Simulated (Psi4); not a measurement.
# GaH3F− ([GaFH3]-) at B2PLYP/STO-3G (density fitting, density fitting for correlation, sweep point 1)

Aim: the vertical electron affinity of GaH3F− ([GaFH3]-) at B2PLYP/STO-3G (density fitting, density fitting for correlation, sweep point 1), from 2 runs. 

Program for the calculation: Psi4 1.11.

4 further runs of the same task are left out: 4 for a known fault of the program.

## 1. The structure to begin with

GaH3F− has 5 atoms, charge -1, and is taken as a singlet. SMILES: `[H][Ga-]([H])([H])[F]`. The shape comes from GFN2-xTB, which is rough for such elements, and wasn't checked as a minimum.

Bond lengths: Ga1–F2 1.780 Å, Ga1–H3 1.555 Å, Ga1–H4 1.553 Å, Ga1–H5 1.555 Å. Angles: F2–Ga1–H3 106.3°, F2–Ga1–H4 106.5°, F2–Ga1–H5 106.5°, H3–Ga1–H4 112.2°, H3–Ga1–H5 112.4°, H4–Ga1–H5 112.4°.

## 2. A single-point energy at B2PLYP/STO-3G (density fitting, density fitting for correlation, sweep point 1)

The input, calc.dat:

```
memory 1600 MB

molecule geom {
  -1 1
  Ga    -0.001630     0.000950    -0.092090
  F      0.012090    -0.018880     1.687450
  H      1.487040     0.011700    -0.540050
  H     -0.751680     1.294240    -0.514180
  H     -0.745820    -1.288010    -0.541120
  symmetry c1
}

set globals {
  puream true
  scf_type df
  dft_radial_points 99
  dft_spherical_points 590
  num_frozen_docc 10
}

energy("b2plyp/STO-3G")
```

The run is started by

```bash
$ psi4 -n 1 calc.dat calc.out
```

calc.out:

```text
[...]
  Running in c1 symmetry.
[...]
  Nuclear repulsion =  120.580453360537604
[...]
  Multiplicity = 1
[...]
  Nalpha       = 22
  Nbeta        = 22
[...]
    Number of basis functions: 26
[...]
   @DF-RKS iter   1: -2001.36971188923417   -2.19853e+00   2.43408e-02 DIIS/ADIIS
[...]
   @DF-RKS iter  10: -2001.81694399557387   -2.17960e-09   3.58041e-07 DIIS
[...]
    Orbital Energies [Eh]
    ---------------------
    Doubly Occupied:
       1A   -370.795987     2A    -45.115259     3A    -40.667107
       4A    -40.664705     5A    -40.664671     6A    -24.576735
       7A     -4.994208     8A     -3.241992     9A     -3.238369
      10A     -3.238332    11A     -0.863065    12A     -0.203725
      13A     -0.067582    14A     -0.067432    15A     -0.017763
      16A      0.032507    17A      0.032604    18A      0.171820
      19A      0.171901    20A      0.193813    21A      0.193951
      22A      0.200095
[...]
  @DF-RKS Final Energy: -2001.81694399557387
   => Energetics <=
    Nuclear Repulsion Energy =            120.5804533605376037
    One-Electron Energy =               -3060.4910703989644389
    Two-Electron Energy =                 979.7818327737471691
    DFT Exchange-Correlation Energy =     -41.6881597308942560
    Empirical Dispersion Energy =           0.0000000000000000
    VV10 Nonlocal Energy =                  0.0000000000000000
    Total Energy =                      -2001.8169439955736379
[...]
 Multipole Moments:
 ------------------------------------------------------------------------------------
     Multipole            Electronic (a.u.)      Nuclear  (a.u.)        Total (a.u.)
 ------------------------------------------------------------------------------------
 L = 1.  Multiply by 2.5417464519 to convert [e a0] to [Debye]
 Dipole X            :          0.0049696           -0.0050553           -0.0000857
 Dipole Y            :         -0.0170612            0.0142607           -0.0028005
 Dipole Z            :          1.5120747           -1.2459248            0.2661499
 Magnitude           :                                                    0.2661647
[...]
```

Wall time 11 s (1 thread of AMD EPYC, shared host); peak memory 0.4 GiB.

## 3. Doublet [GaH3F]2−

The input, job.in:

```
memory 1.6 GB

molecule mol {
  -2 2
  Ga    -0.001630     0.000950    -0.092090
  F      0.012090    -0.018880     1.687450
  H      1.487040     0.011700    -0.540050
  H     -0.751680     1.294240    -0.514180
  H     -0.745820    -1.288010    -0.541120
  units angstrom
  symmetry c1
}

set globals {
  basis STO-3G
  reference uks
  puream true
  scf_type df
  dft_radial_points 99
  dft_spherical_points 590
  num_frozen_docc 10
  maxiter 150
}

energy("b2plyp")
```

The run is started by

```bash
$ psi4 -n 1 job.in job.out
```

job.out:

```text
[...]
  Running in c1 symmetry.
[...]
  Nuclear repulsion =  120.580453360537604
[...]
  Multiplicity = 2
[...]
  Nalpha       = 23
  Nbeta        = 22
[...]
    Number of basis functions: 26
[...]
   @DF-UKS iter   1: -2000.61228995216334   -1.44111e+00   2.51981e-02 DIIS/ADIIS
[...]
   @DF-UKS iter  13: -2001.14020370620938   -3.99864e-08   5.03093e-07 DIIS
[...]
   @S^2 Observed:                7.655290819E-01
[...]
    Orbital Energies [Eh]
    ---------------------
    Alpha Occupied:
       1A   -370.457830     2A    -44.782800     3A    -40.335831
       4A    -40.331560     5A    -40.331517     6A    -24.108675
       7A     -4.650951     8A     -2.901898     9A     -2.894742
      10A     -2.894626    11A     -0.505700    12A      0.086869
      13A      0.229752    14A      0.229862    15A      0.288651
      16A      0.397712    17A      0.397792    18A      0.512817
      19A      0.517456    20A      0.517568    21A      0.542732
      22A      0.542916    23A      0.739531
    Alpha Virtual:
      24A      0.965053    25A      1.031085    26A      1.031709
[...]
  @DF-UKS Final Energy: -2001.14020370620938
   => Energetics <=
    Nuclear Repulsion Energy =            120.5804533605376037
    One-Electron Energy =               -3075.1227152696642406
    Two-Electron Energy =                 995.3001354251089197
    DFT Exchange-Correlation Energy =     -41.8980772221913327
    Empirical Dispersion Energy =           0.0000000000000000
    VV10 Nonlocal Energy =                  0.0000000000000000
    Total Energy =                      -2001.1402037062093768
[...]
 Multipole Moments:
 ------------------------------------------------------------------------------------
     Multipole            Electronic (a.u.)      Nuclear  (a.u.)        Total (a.u.)
 ------------------------------------------------------------------------------------
 L = 1.  Multiply by 2.5417464519 to convert [e a0] to [Debye]
 Dipole X            :          0.0092644           -0.0050553            0.0042090
 Dipole Y            :         -0.0192436            0.0142607           -0.0049829
 Dipole Z            :          1.6419410           -1.2459248            0.3960162
 Magnitude           :                                                    0.3960699
[...]
```

Run time: 20 s. Hardware: 1 thread of AMD EPYC, shared host; peak memory 0.4 GiB.

## 4. Outcome

Level: B2PLYP/STO-3G (density fitting, density fitting for correlation, sweep point 1), 10 core orbitals frozen.

| quantity | value |
| --- | --- |
| singlet GaH3F−: total energy | -2001.85073 Eh |
| singlet GaH3F−: HOMO energy (SCF part's orbitals) | 5.44 eV |
| singlet GaH3F−: LUMO energy (SCF part's orbitals) | 16.70 eV |
| singlet GaH3F−: HOMO–LUMO gap (to an unbound level, set by the basis) | 11.25 eV |
| doublet [GaH3F]2−: total energy | -2001.17399 Eh |
| doublet [GaH3F]2−: HOMO energy (SCF part's orbitals) (highest over α and β) | 20.12 eV |
| doublet [GaH3F]2−: LUMO energy (SCF part's orbitals) (lowest over α and β) | 26.26 eV |
| doublet [GaH3F]2−: ⟨S²⟩ | 0.766 |
| vertical electron affinity (to the doublet dianion) | -18.415 eV |

The dianion lies 18.41 eV (425 kcal/mol) above the anion: the electron isn't bound at this level, and such a value depends on the basis. Without diffuse functions anions come out too high. In a minimal basis such a difference can be off by several eV, whatever the method. The HOMO (singlet GaH3F−) lies at positive energy, 5.44 eV; only total energies tell whether the electron is bound. The HOMO (doublet [GaH3F]2−) lies at positive energy, 20.12 eV; only total energies tell whether the electron is bound.
